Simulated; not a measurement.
# Cs2YTlI6: the cost of one run

Method: DFT PBE+D3(BJ), scalar-relativistic, plane waves, PAW.

### 1 Starting point

The structure is cubic, space group Fm-3m (No. 225). The conventional cell has a = 12.843 Å, b = 12.843 Å, c = 12.843 Å, α = 90.00°, β = 90.00°, γ = 90.00°. Y (site symmetry m-3m) has 6 I at 3.03 Å as nearest neighbours. Around Tl (site symmetry m-3m) lie 6 I at 3.39 Å. I (site symmetry 4mm) is surrounded by 1 Y at 3.03 Å and 1 Tl at 3.39 Å.

Coordinates:

```
CELL_PARAMETERS angstrom
0.00000 6.42137 6.42137
6.42137 0.00000 6.42137
6.42137 6.42137 0.00000
ATOMIC_POSITIONS crystal
Cs 0.75000 0.75000 0.75000
Cs 0.25000 0.25000 0.25000
Y 0.00000 0.00000 0.00000
Tl 0.50000 0.50000 0.50000
I 0.76409 0.23591 0.23591
I 0.23591 0.23591 0.76409
I 0.23591 0.76409 0.76409
I 0.23591 0.76409 0.23591
I 0.76409 0.23591 0.76409
I 0.76409 0.76409 0.23591
```

Source of the structure: the Materials Project (structure only).

(A quick probe on a coarse mesh, which set the mesh and smearing, is not shown.)

### 3 Full relaxation

input.yaml reads:

```yaml
crystal:
  lattice:
    - [0.0, 6.421373, 6.421373]
    - [6.421373, 0.0, 6.421373]
    - [6.421373, 6.421373, 0.0]
  atoms:
    - { symbol: Cs, position: [0.75, 0.75, 0.75] }
    - { symbol: Cs, position: [0.25, 0.25, 0.25] }
    - { symbol: "Y", position: [0.0, 0.0, 0.0] }
    - { symbol: Tl, position: [0.5, 0.5, 0.5] }
    - { symbol: I, position: [0.764086, 0.235914, 0.235914] }
    - { symbol: I, position: [0.235914, 0.235914, 0.764086] }
    - { symbol: I, position: [0.235914, 0.764086, 0.764086] }
    - { symbol: I, position: [0.235914, 0.764086, 0.235914] }
    - { symbol: I, position: [0.764086, 0.235914, 0.764086] }
    - { symbol: I, position: [0.764086, 0.764086, 0.235914] }
basis:
  ecutwfc: 420
kpoints:
  mp_grid: { grid: [4, 4, 4] }
hamiltonian:
  xc: pbe
  dispersion: d3bj
scf:
  occupations: { method: gaussian, width: 0.02 }
output:
  forces: true
  stress: true
  eigenvalues: true
  write_density: true
  write_potential: true
  elf: true
  volumetric_format: npy
relax:
  adjacent_minimum: "off"
  f_tol: 0.005
  max_steps: 80
  cell: { stress_tol: 0.05 }
```

Started as:

```bash
> dft run input.yaml --threads 2 --pin off --max-ram 5120MiB --backend cpu --events-out ev --progress --plain --runs-dir out
```

**Question.** How long does this run take on 2 threads of Arm Neoverse V1, shared host, and how much memory does it need?

About 89 s, with a peak of 1.1 GiB.
